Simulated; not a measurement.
# C₂H₆Si₂: an energy map over bond length Si2–C3 and bond length C3–Si4

A grid of calculations on C₂H₆Si₂, SMILES C[SiH]=C=[SiH2], to see where the energy is lowest and how it rises around there.

The runs use an electronic-structure code; RKS r2SCAN0-D4/def2-TZVP.

### Step 1. The system as given

SMILES `C[SiH]=C=[SiH2]`, 10 atoms, charge 0, spin multiplicity 1.

Atoms are counted from 1 here; the program's logs count them from 0.

Bond lengths: C1–Si2 1.879 Å, C1–H5 1.110 Å, C1–H6 1.107 Å, C1–H7 1.110 Å, Si2–C3 1.699 Å, Si2–H8 1.503 Å, C3–Si4 1.696 Å, Si4–H9 1.502 Å, Si4–H10 1.501 Å. Angles: Si2–C1–H5 110.6°, Si2–C1–H6 110.1°, Si2–C1–H7 110.6°, H5–C1–H6 109.0°, H5–C1–H7 107.5°, H6–C1–H7 109.0°, C1–Si2–C3 125.4°, C1–Si2–H8 112.9°, C3–Si2–H8 121.7°, Si2–C3–Si4 179.5°, C3–Si4–H9 123.9°, C3–Si4–H10 123.9°, H9–Si4–H10 112.3°.

As a file:

```xyz
10
charge 0, multiplicity 1
C    -1.6086   -0.4913    1.2418
Si   -0.2559   -0.9314    0.0143
C     0.8510    0.1641   -0.6650
Si    1.9456    1.2611   -1.3548
H    -1.4842   -1.0670    2.1828
H    -1.5748    0.5906    1.4734
H    -2.6079   -0.7411    0.8279
H    -0.2341   -2.3932   -0.3335
H     3.2779    1.6041   -0.7525
H     1.6911    2.0041   -2.6343
```

This geometry comes from a loose relaxation at PBE in a small basis, which is not shown.

### Step 2. The minimum at this level

input.yaml

```yaml
crystal:
  periodic: [false, false, false]
  atoms:
    - { symbol: C, position_ang: [-1.608636, -0.491296, 1.241779] }
    - { symbol: Si, position_ang: [-0.255931, -0.9314, 0.014271] }
    - { symbol: C, position_ang: [0.850989, 0.164127, -0.665049] }
    - { symbol: Si, position_ang: [1.945563, 1.261085, -1.354842] }
    - { symbol: H, position_ang: [-1.484233, -1.067026, 2.182827] }
    - { symbol: H, position_ang: [-1.574769, 0.59062, 1.473407] }
    - { symbol: H, position_ang: [-2.607879, -0.741105, 0.827873] }
    - { symbol: H, position_ang: [-0.234089, -2.393225, -0.333506] }
    - { symbol: H, position_ang: [3.277879, 1.604081, -0.752458] }
    - { symbol: H, position_ang: [1.691086, 2.00414, -2.63429] }
basis:
  gaussian: { orbitals: def2-TZVP }
hamiltonian:
  xc: { name: r2SCAN0 }
  dispersion: d4
output:
  forces: true
relax:
  f_tol: 0.003
  max_steps: 120
```

Run with:

```bash
dft run input.yaml --threads 1 --pin off --max-ram 2560MiB --backend cpu --events-out ev --progress --plain --runs-dir out
```

What it wrote:

```text
Warning: RAYON_NUM_THREADS=1 ignored (pool sized by the plan → 1); use --threads N
The last accepted step is kept in <dir> (removed where the run ends without a failure and the disk answers)
Engine: dft, aarch64-unknown-linux-gnu
Functional definition: r2SCAN0
  parameter a = 0.25
  parameter k0 = 0.174
  parameter k1 = 0.065
  parameter a1 = 4.9479
  exchange = (1 - a)*r2scan_x(k0 = k0, k1 = k1, a1 = a1) + a*exact_x
  correlation = r2scan_c
1160 factors; their error is unknown
mean field evaluation 1: about -17908.4696 eV, gradient 7.4e1 eV
mean field evaluation 2: about -17877.8111 eV, gradient 1.1e2 eV
mean field evaluation 4: about -17921.7985 eV, gradient 1.1e1 eV
mean field evaluation 8: about -17922.0614 eV, gradient 3.3e-1 eV
mean field evaluation 16: about -17922.1254 eV, gradient 2.0e-3 eV
mean field -17922.12542725 eV, -658.6259613983 hartree, gradient 9.5e-6 eV, S^2 0.000000; 0 other end points of the search recorded, 0 dependent functions left out
the calculation of the forces begins
reference -17922.12543897 eV, -658.6259618291 hartree; 23, 23 occupied and 149, 149 virtual orbitals, 1160 factors
relax step   1: F+E_penalty+E_count = -17922.19162687 eV  Δ(F+E_penalty+E_count) = +0.000e0 eV  max|allowed force component| = 6.852e-1 eV/Å  Δτ_max = 0.0000 Å  (31 SCF iters, accepted)
these checks for a lower state are left out or cut short: starts, cluster_reference, orbital_swaps, neighbouring_geometries, increment
1160 factors; their error is unknown
mean field -17922.19691609 eV, -658.6285885651 hartree, gradient 2.0e-5 eV, S^2 0.000000; 0 other end points of the search recorded, 0 dependent functions left out
the calculation of the forces begins
reference -17922.19692775 eV, -658.6285889934 hartree; 23, 23 occupied and 149, 149 virtual orbitals, 1160 factors
relax step   2: F+E_penalty+E_count = -17922.26352751 eV  Δ(F+E_penalty+E_count) = -7.190e-2 eV  max|allowed force component| = 2.498e-1 eV/Å  Δτ_max = 0.0393 Å  (33 SCF iters, accepted)
these checks for a lower state are left out or cut short: starts, cluster_reference, orbital_swaps, neighbouring_geometries, increment
1160 factors; their error is unknown
mean field evaluation 32: about -17922.2055 eV, gradient 2.0e-3 eV
mean field -17922.20546380 eV, -658.6289026876 hartree, gradient 2.2e-5 eV, S^2 0.000000; 0 other end points of the search recorded, 0 dependent functions left out
the calculation of the forces begins
reference -17922.20547543 eV, -658.6289031148 hartree; 23, 23 occupied and 149, 149 virtual orbitals, 1160 factors
relax step   3: F+E_penalty+E_count = -17922.27232336 eV  Δ(F+E_penalty+E_count) = -8.796e-3 eV  max|allowed force component| = 1.877e-2 eV/Å  Δτ_max = 0.0184 Å  (34 SCF iters, accepted)
these checks for a lower state are left out or cut short: starts, cluster_reference, orbital_swaps, neighbouring_geometries, increment
1160 factors; their error is unknown
mean field -17922.20552947 eV, -658.6289051007 hartree, gradient 1.3e-5 eV, S^2 0.000000; 0 other end points of the search recorded, 0 dependent functions left out
the calculation of the forces begins
reference -17922.20554109 eV, -658.6289055278 hartree; 23, 23 occupied and 149, 149 virtual orbitals, 1160 factors
relax step   4: F+E_penalty+E_count = -17922.27237469 eV  Δ(F+E_penalty+E_count) = -5.133e-5 eV  max|allowed force component| = 6.422e-3 eV/Å  Δτ_max = 0.0032 Å  (25 SCF iters, accepted)
these checks for a lower state are left out or cut short: starts, cluster_reference, orbital_swaps, neighbouring_geometries, increment
1160 factors; their error is unknown
mean field -17922.20558292 eV, -658.6289070650 hartree, gradient 2.2e-5 eV, S^2 0.000000; 0 other end points of the search recorded, 0 dependent functions left out
the calculation of the forces begins
reference -17922.20559454 eV, -658.6289074921 hartree; 23, 23 occupied and 149, 149 virtual orbitals, 1160 factors
relax step   5: F+E_penalty+E_count = -17922.27241210 eV  Δ(F+E_penalty+E_count) = -3.742e-5 eV  max|allowed force component| = 6.645e-3 eV/Å  Δτ_max = 0.0081 Å  (34 SCF iters, accepted)
these checks for a lower state are left out or cut short: starts, cluster_reference, orbital_swaps, neighbouring_geometries, increment
1160 factors; their error is unknown
mean field -17922.20555928 eV, -658.6289061964 hartree, gradient 2.2e-5 eV, S^2 0.000000; 0 other end points of the search recorded, 0 dependent functions left out
the calculation of the forces begins
reference -17922.20557090 eV, -658.6289066234 hartree; 23, 23 occupied and 149, 149 virtual orbitals, 1160 factors
relax step   6: F+E_penalty+E_count = -17922.27237228 eV  Δ(F+E_penalty+E_count) = +3.982e-5 eV  max|allowed force component| = 2.005e-2 eV/Å  Δτ_max = 0.0066 Å  (35 SCF iters, rejected (line search))
these checks for a lower state are left out or cut short: starts, cluster_reference, orbital_swaps, neighbouring_geometries, increment
1160 factors; their error is unknown
mean field -17922.20559638 eV, -658.6289075598 hartree, gradient 2.4e-5 eV, S^2 0.000000; 0 other end points of the search recorded, 0 dependent functions left out
the calculation of the forces begins
reference -17922.20560800 eV, -658.6289079868 hartree; 23, 23 occupied and 149, 149 virtual orbitals, 1160 factors
relax step   7: F+E_penalty+E_count = -17922.27242114 eV  Δ(F+E_penalty+E_count) = -9.037e-6 eV  max|allowed force component| = 1.291e-3 eV/Å  Δτ_max = 0.0033 Å  (24 SCF iters, accepted)
these checks for a lower state are left out or cut short: starts, cluster_reference, orbital_swaps, neighbouring_geometries, increment
1160 factors; their error is unknown
mean field evaluation 64: about -17922.2056 eV, gradient 8.9e-4 eV
mean field -17922.20560545 eV, -658.6289078930 hartree, gradient 1.2e-5 eV, S^2 0.000000; 0 other end points of the search recorded, 0 dependent functions left out
the calculation of the forces begins
reference -17922.20561707 eV, -658.6289083200 hartree; 23, 23 occupied and 149, 149 virtual orbitals, 1160 factors
relax step   8: F+E_penalty+E_count = -17922.27242486 eV  Δ(F+E_penalty+E_count) = -3.716e-6 eV  max|allowed force component| = 2.136e-3 eV/Å  Δτ_max = 0.0040 Å  (24 SCF iters, accepted)
1160 factors; their error is unknown
mean field -17922.20560545 eV, -658.6289078930 hartree, gradient 2.1e-5 eV, S^2 0.000000; 1 other end points of the search recorded, 0 dependent functions left out
the calculation of the forces begins
reference -17922.20561707 eV, -658.6289083200 hartree; 23, 23 occupied and 149, 149 virtual orbitals, 1160 factors
Total energy: -17922.27243648 eV, -658.6313638879 hartree
Atom 0 at    -1.587947    -0.486415     1.225997 Å, force    -0.000221     0.002136     0.001606 eV/Å
Atom 1 at    -0.252101    -0.904302     0.012176 Å, force     0.000354    -0.001802    -0.001802 eV/Å
Atom 2 at     0.831925     0.173830    -0.660117 Å, force    -0.000987     0.000040     0.001478 eV/Å
Atom 3 at     1.918872     1.240321    -1.337109 Å, force     0.000478    -0.000225    -0.000808 eV/Å
Atom 4 at    -1.455505    -1.049657     2.148650 Å, force     0.000437     0.000314    -0.000185 eV/Å
Atom 5 at    -1.573696     0.574875     1.454836 Å, force    -0.000365    -0.000727     0.000011 eV/Å
Atom 6 at    -2.565352    -0.748723     0.823549 Å, force     0.000375    -0.000328    -0.000626 eV/Å
Atom 7 at    -0.231653    -2.343500    -0.323559 Å, force     0.000133     0.000384    -0.000102 eV/Å
Atom 8 at     3.233031     1.567501    -0.749471 Å, force    -0.000220     0.000114     0.000232 eV/Å
Atom 9 at     1.682406     1.976072    -2.594940 Å, force     0.000015     0.000094     0.000196 eV/Å
Dipole moment:    -0.211244    -0.020221     0.172974 e Å
```

Wall time 1.7 min (1 thread of Arm Neoverse V1, shared host); peak memory 0.38 GiB.

Relaxation path:

```
step  energy from step 1 (eV)  largest force component (eV/Å)
   1                   0.0000                          0.6852
   2                  -0.0719                          0.2498
   3                  -0.0807                          0.0188
   4                  -0.0807                          0.0064
   5                  -0.0808                          0.0066
   6                  -0.0807                          0.0200
   7                  -0.0808                          0.0013
   8                  -0.0808                          0.0021
```

Close pairs (by a distance rule), those that changed most:

```
   bond  before (Å)  after (Å)  change (Å)
 C3–Si4       1.696      1.666      -0.030
 Si2–C3       1.699      1.670      -0.029
 C1–Si2       1.879      1.853      -0.026
 Si4–H9       1.502      1.476      -0.026
Si4–H10       1.501      1.476      -0.025
 Si2–H8       1.503      1.478      -0.025
  C1–H6       1.107      1.086      -0.021
  C1–H5       1.110      1.089      -0.021
```

### Step 3. Setting up the map

- bond length Si2–C3: 7 values from 1.436 to 2.338 Å
- bond length C3–Si4: 7 values from 1.467 to 2.083 Å

Nothing else is relaxed (all other coordinates rigid). Energies count from the relaxed molecule at the same level.

Below, 3 of the grid's runs; all are launched alike.

### Step 4. Point bond length Si2–C3 = 1.737 Å, bond length C3–Si4 = 1.672 Å

input.yaml

```yaml
crystal:
  periodic: [false, false, false]
  atoms:
    - { symbol: C, position_ang: [-1.587947, -0.486415, 1.225997] }
    - { symbol: Si, position_ang: [-0.252101, -0.904302, 0.012176] }
    - { symbol: C, position_ang: [0.875303, 0.216972, -0.687019] }
    - { symbol: Si, position_ang: [1.965847, 1.286992, -1.366251] }
    - { symbol: H, position_ang: [-1.455505, -1.049657, 2.14865] }
    - { symbol: H, position_ang: [-1.573696, 0.574875, 1.454836] }
    - { symbol: H, position_ang: [-2.565352, -0.748723, 0.823549] }
    - { symbol: H, position_ang: [-0.231653, -2.3435, -0.323559] }
    - { symbol: H, position_ang: [3.280006, 1.614172, -0.778614] }
    - { symbol: H, position_ang: [1.729381, 2.022744, -2.624083] }
basis:
  gaussian: { orbitals: def2-TZVP }
hamiltonian:
  xc: { name: r2SCAN0 }
  dispersion: d4
output:
  forces: true
```

Run with:

```bash
dft run input.yaml --threads 1 --pin off --max-ram 2560MiB --backend cpu --events-out ev --progress --plain --runs-dir out
```

What it wrote:

```text
Warning: RAYON_NUM_THREADS=1 ignored (pool sized by the plan → 1); use --threads N
[... 8 set-up lines as earlier in the session ...]
1160 factors; their error is unknown
mean field evaluation 1: about -17908.4422 eV, gradient 7.4e1 eV
mean field evaluation 2: about -17878.4609 eV, gradient 1.1e2 eV
mean field evaluation 4: about -17921.8276 eV, gradient 9.9e0 eV
mean field evaluation 8: about -17922.0612 eV, gradient 3.2e-1 eV
mean field evaluation 16: about -17922.1257 eV, gradient 1.9e-3 eV
mean field -17922.12567464 eV, -658.6259704901 hartree, gradient 9.1e-6 eV, S^2 0.000000; 0 other end points of the search recorded, 0 dependent functions left out
the calculation of the forces begins
reference -17922.12568630 eV, -658.6259709184 hartree; 23, 23 occupied and 149, 149 virtual orbitals, 1160 factors
Total energy: -17922.19184035 eV, -658.6284020351 hartree
Atom 0 at    -1.587947    -0.486415     1.225997 Å, force     0.027038     0.045203    -0.011957 eV/Å
Atom 1 at    -0.252101    -0.904302     0.012176 Å, force     1.394137     1.377024    -0.867548 eV/Å
Atom 2 at     0.875303     0.216972    -0.687019 Å, force    -1.321869    -1.311219     0.821053 eV/Å
Atom 3 at     1.965847     1.286992    -1.366251 Å, force    -0.136763    -0.135363     0.084611 eV/Å
Atom 4 at    -1.455505    -1.049657     2.148650 Å, force     0.012712    -0.000504    -0.005251 eV/Å
Atom 5 at    -1.573696     0.574875     1.454836 Å, force    -0.004808    -0.001009     0.003664 eV/Å
Atom 6 at    -2.565352    -0.748723     0.823549 Å, force     0.007370     0.000308    -0.011696 eV/Å
Atom 7 at    -0.231653    -2.343500    -0.323559 Å, force     0.039022     0.041363    -0.023753 eV/Å
Atom 8 at     3.280006     1.614172    -0.778614 Å, force    -0.005308    -0.008730     0.009278 eV/Å
Atom 9 at     1.729381     2.022744    -2.624083 Å, force    -0.011532    -0.007073     0.001599 eV/Å
Dipole moment:    -0.247562    -0.049757     0.196929 e Å
```

Wall time 12 s (1 thread of Arm Neoverse V1, shared host); peak memory 0.37 GiB.

That is 0.08 eV from the zero.

### Step 5. Grid point bond length Si2–C3 = 1.587 Å, bond length C3–Si4 = 1.467 Å

input.yaml

```yaml
crystal:
  periodic: [false, false, false]
  atoms:
    - { symbol: C, position_ang: [-1.587947, -0.486415, 1.225997] }
    - { symbol: Si, position_ang: [-0.252101, -0.904302, 0.012176] }
    - { symbol: C, position_ang: [0.777946, 0.120143, -0.62664] }
    - { symbol: Si, position_ang: [1.73478, 1.058971, -1.222593] }
    - { symbol: H, position_ang: [-1.455505, -1.049657, 2.14865] }
    - { symbol: H, position_ang: [-1.573696, 0.574875, 1.454836] }
    - { symbol: H, position_ang: [-2.565352, -0.748723, 0.823549] }
    - { symbol: H, position_ang: [-0.231653, -2.3435, -0.323559] }
    - { symbol: H, position_ang: [3.048939, 1.386151, -0.634955] }
    - { symbol: H, position_ang: [1.498314, 1.794723, -2.480424] }
basis:
  gaussian: { orbitals: def2-TZVP }
hamiltonian:
  xc: { name: r2SCAN0 }
  dispersion: d4
output:
  forces: true
```

Run with:

```bash
dft run input.yaml --threads 1 --pin off --max-ram 2560MiB --backend cpu --events-out ev --progress --plain --runs-dir out
```

What it wrote:

```text
Warning: RAYON_NUM_THREADS=1 ignored (pool sized by the plan → 1); use --threads N
[... 8 set-up lines as earlier in the session ...]
1160 factors; their error is unknown
mean field evaluation 1: about -17905.2194 eV, gradient 8.3e1 eV
mean field evaluation 2: about -17875.4477 eV, gradient 1.1e2 eV
mean field evaluation 4: about -17920.5837 eV, gradient 1.1e1 eV
mean field evaluation 8: about -17920.8742 eV, gradient 2.0e-1 eV
mean field evaluation 16: about -17920.9384 eV, gradient 1.2e-4 eV
mean field -17920.93839563 eV, -658.5823387911 hartree, gradient 5.3e-5 eV, S^2 0.000000; 0 other end points of the search recorded, 0 dependent functions left out
the calculation of the forces begins
reference -17920.93840707 eV, -658.5823392116 hartree; 23, 23 occupied and 149, 149 virtual orbitals, 1160 factors
Total energy: -17921.00740778 eV, -658.5848749407 hartree
Atom 0 at    -1.587947    -0.486415     1.225997 Å, force    -0.014868    -0.080041    -0.003477 eV/Å
Atom 1 at    -0.252101    -0.904302     0.012176 Å, force    -2.535848    -2.487099     1.578574 eV/Å
Atom 2 at     0.777946     0.120143    -0.626640 Å, force    -5.794838    -5.650129     3.617511 eV/Å
Atom 3 at     1.734780     1.058971    -1.222593 Å, force     8.152092     7.998174    -5.078091 eV/Å
Atom 4 at    -1.455505    -1.049657     2.148650 Å, force    -0.025700    -0.002472     0.010336 eV/Å
Atom 5 at    -1.573696     0.574875     1.454836 Å, force     0.007006     0.001568    -0.005715 eV/Å
Atom 6 at    -2.565352    -0.748723     0.823549 Å, force    -0.015333    -0.005975     0.021723 eV/Å
Atom 7 at    -0.231653    -2.343500    -0.323559 Å, force    -0.078329    -0.074090     0.049451 eV/Å
Atom 8 at     3.048939     1.386151    -0.634955 Å, force     0.165544     0.146656    -0.079917 eV/Å
Atom 9 at     1.498314     1.794723    -2.480424 Å, force     0.140275     0.153408    -0.110395 eV/Å
Dipole moment:    -0.253186    -0.068126     0.197646 e Å
```

Wall time 12 s (1 thread of Arm Neoverse V1, shared host); peak memory 0.37 GiB.

On the map this point reads 1.27 eV.

### Step 6. Grid point bond length Si2–C3 = 2.338 Å, bond length C3–Si4 = 1.672 Å

input.yaml

```yaml
crystal:
  periodic: [false, false, false]
  atoms:
    - { symbol: C, position_ang: [-1.587947, -0.486415, 1.225997] }
    - { symbol: Si, position_ang: [-0.252101, -0.904302, 0.012176] }
    - { symbol: C, position_ang: [1.265384, 0.604931, -0.92894] }
    - { symbol: Si, position_ang: [2.355927, 1.674951, -1.608172] }
    - { symbol: H, position_ang: [-1.455505, -1.049657, 2.14865] }
    - { symbol: H, position_ang: [-1.573696, 0.574875, 1.454836] }
    - { symbol: H, position_ang: [-2.565352, -0.748723, 0.823549] }
    - { symbol: H, position_ang: [-0.231653, -2.3435, -0.323559] }
    - { symbol: H, position_ang: [3.670087, 2.002131, -1.020535] }
    - { symbol: H, position_ang: [2.119462, 2.410703, -2.866004] }
basis:
  gaussian: { orbitals: def2-TZVP }
hamiltonian:
  xc: { name: r2SCAN0 }
  dispersion: d4
output:
  forces: true
```

Run with:

```bash
dft run input.yaml --threads 1 --pin off --max-ram 2560MiB --backend cpu --events-out ev --progress --plain --runs-dir out
```

What it wrote:

```text
Warning: RAYON_NUM_THREADS=1 ignored (pool sized by the plan → 1); use --threads N
[... 8 set-up lines as earlier in the session ...]
1160 factors; their error is unknown
mean field evaluation 1: about -17902.5213 eV, gradient 7.6e1 eV
mean field evaluation 2: about -17853.7901 eV, gradient 1.1e2 eV
mean field evaluation 4: about -17918.2347 eV, gradient 1.1e1 eV
mean field evaluation 8: about -17918.5449 eV, gradient 1.1e0 eV
mean field evaluation 16: about -17918.6148 eV, gradient 2.0e-3 eV
mean field -17918.61475799 eV, -658.4969466828 hartree, gradient 9.1e-6 eV, S^2 0.000000; 0 other end points of the search recorded, 0 dependent functions left out
the calculation of the forces begins
reference -17918.61476989 eV, -658.4969471202 hartree; 23, 23 occupied and 149, 149 virtual orbitals, 1160 factors
Total energy: -17918.67732102 eV, -658.4992458317 hartree
Atom 0 at    -1.587947    -0.486415     1.225997 Å, force     0.094049     0.326176    -0.008207 eV/Å
Atom 1 at    -0.252101    -0.904302     0.012176 Å, force     3.793761     3.714799    -2.363541 eV/Å
Atom 2 at     1.265384     0.604931    -0.928940 Å, force    -4.094937    -4.050875     2.542990 eV/Å
Atom 3 at     2.355927     1.674951    -1.608172 Å, force    -0.092653    -0.096713     0.057070 eV/Å
Atom 4 at    -1.455505    -1.049657     2.148650 Å, force     0.105695    -0.007791    -0.020936 eV/Å
Atom 5 at    -1.573696     0.574875     1.454836 Å, force    -0.042772    -0.002736     0.035166 eV/Å
Atom 6 at    -2.565352    -0.748723     0.823549 Å, force     0.038508     0.010050    -0.098943 eV/Å
Atom 7 at    -0.231653    -2.343500    -0.323559 Å, force     0.264544     0.169832    -0.185420 eV/Å
Atom 8 at     3.670087     2.002131    -1.020535 Å, force     0.001475    -0.040389     0.062000 eV/Å
Atom 9 at     2.119462     2.410703    -2.866004 Å, force    -0.067671    -0.022354    -0.020178 eV/Å
Dipole moment:    -0.493234    -0.247587     0.359361 e Å
```

Run time: 11 s. Hardware: 1 thread of Arm Neoverse V1, shared host; peak memory 0.36 GiB.

On the map this point reads 3.60 eV.

### Step 7. Energy over the grid

49 points were computed. Energies in eV, from the relaxed molecule at the same level:

| bond length C3–Si4 (Å) ↓, bond length Si2–C3 (Å) → | 1.436 | 1.587 | 1.737 | 1.887 | 2.038 | 2.188 | 2.338 |
| --- | --- | --- | --- | --- | --- | --- | --- |
| 2.083 | 3.47 | 2.07 | 2.00 | 2.59 | 3.47 | 4.45 | 5.42 |
| 1.980 | 2.80 | 1.40 | 1.33 | 1.92 | 2.82 | 3.80 | 4.79 |
| 1.878 | 2.22 | 0.80 | 0.74 | 1.33 | 2.23 | 3.23 | 4.22 |
| 1.775 | 1.78 | 0.35 | 0.28 | 0.88 | 1.78 | 2.79 | 3.79 |
| 1.672 | 1.59 | 0.16 | 0.08 | 0.68 | 1.58 | 2.59 | 3.60 |
| 1.569 | 1.82 | 0.38 | 0.30 | 0.89 | 1.80 | 2.80 | 3.80 |
| 1.467 | 2.72 | 1.27 | 1.17 | 1.76 | 2.65 | 3.65 | 4.64 |

The largest force on an atom (eV/Å) at each point:

| bond length C3–Si4 (Å) ↓, bond length Si2–C3 (Å) → | 1.436 | 1.587 | 1.737 | 1.887 | 2.038 | 2.188 | 2.338 |
| --- | --- | --- | --- | --- | --- | --- | --- |
| 2.083 | 22.6 | 10.6 | 6.1 | 6.0 | 5.9 | 5.8 | 5.6 |
| 1.980 | 22.2 | 10.2 | 5.8 | 5.7 | 5.8 | 5.9 | 5.5 |
| 1.878 | 21.3 | 9.2 | 4.9 | 4.8 | 5.9 | 6.0 | 5.6 |
| 1.775 | 19.5 | 7.3 | 3.2 | 4.9 | 5.9 | 6.1 | 5.7 |
| 1.672 | 16.4 | 4.2 | 2.1 | 5.0 | 6.3 | 6.5 | 6.3 |
| 1.569 | 15.8 | 4.7 | 7.1 | 10.1 | 11.3 | 11.5 | 11.2 |
| 1.467 | 15.9 | 12.5 | 15.0 | 18.0 | 19.1 | 19.2 | 18.9 |

### Step 8. Summary of results

| quantity | value |
| --- | --- |
| lowest point | bond length Si2–C3 = 1.737 Å, bond length C3–Si4 = 1.672 Å, 0.08 eV |
| highest computed point | bond length Si2–C3 = 2.338 Å, bond length C3–Si4 = 2.083 Å, 5.34 eV above the lowest |
| largest force on an atom (eV/Å) | 2.1 at bond length Si2–C3 = 1.737 Å, bond length C3–Si4 = 1.672 Å to 22.6 at bond length Si2–C3 = 1.436 Å, bond length C3–Si4 = 2.083 Å; 2.1 at the lowest point |
| time for the whole task | 12 min on 1 thread, shared host |

**Reading.** The lowest computed point is at bond length Si2–C3 = 1.737 Å, bond length C3–Si4 = 1.672 Å, 0.08 eV from the relaxed molecule at the same level. No other kind of well shows on this grid. The highest computed point, bond length Si2–C3 = 2.338 Å, bond length C3–Si4 = 2.083 Å, lies 5.34 eV above the lowest. Round the minimum the two coordinates are nearly uncoupled.
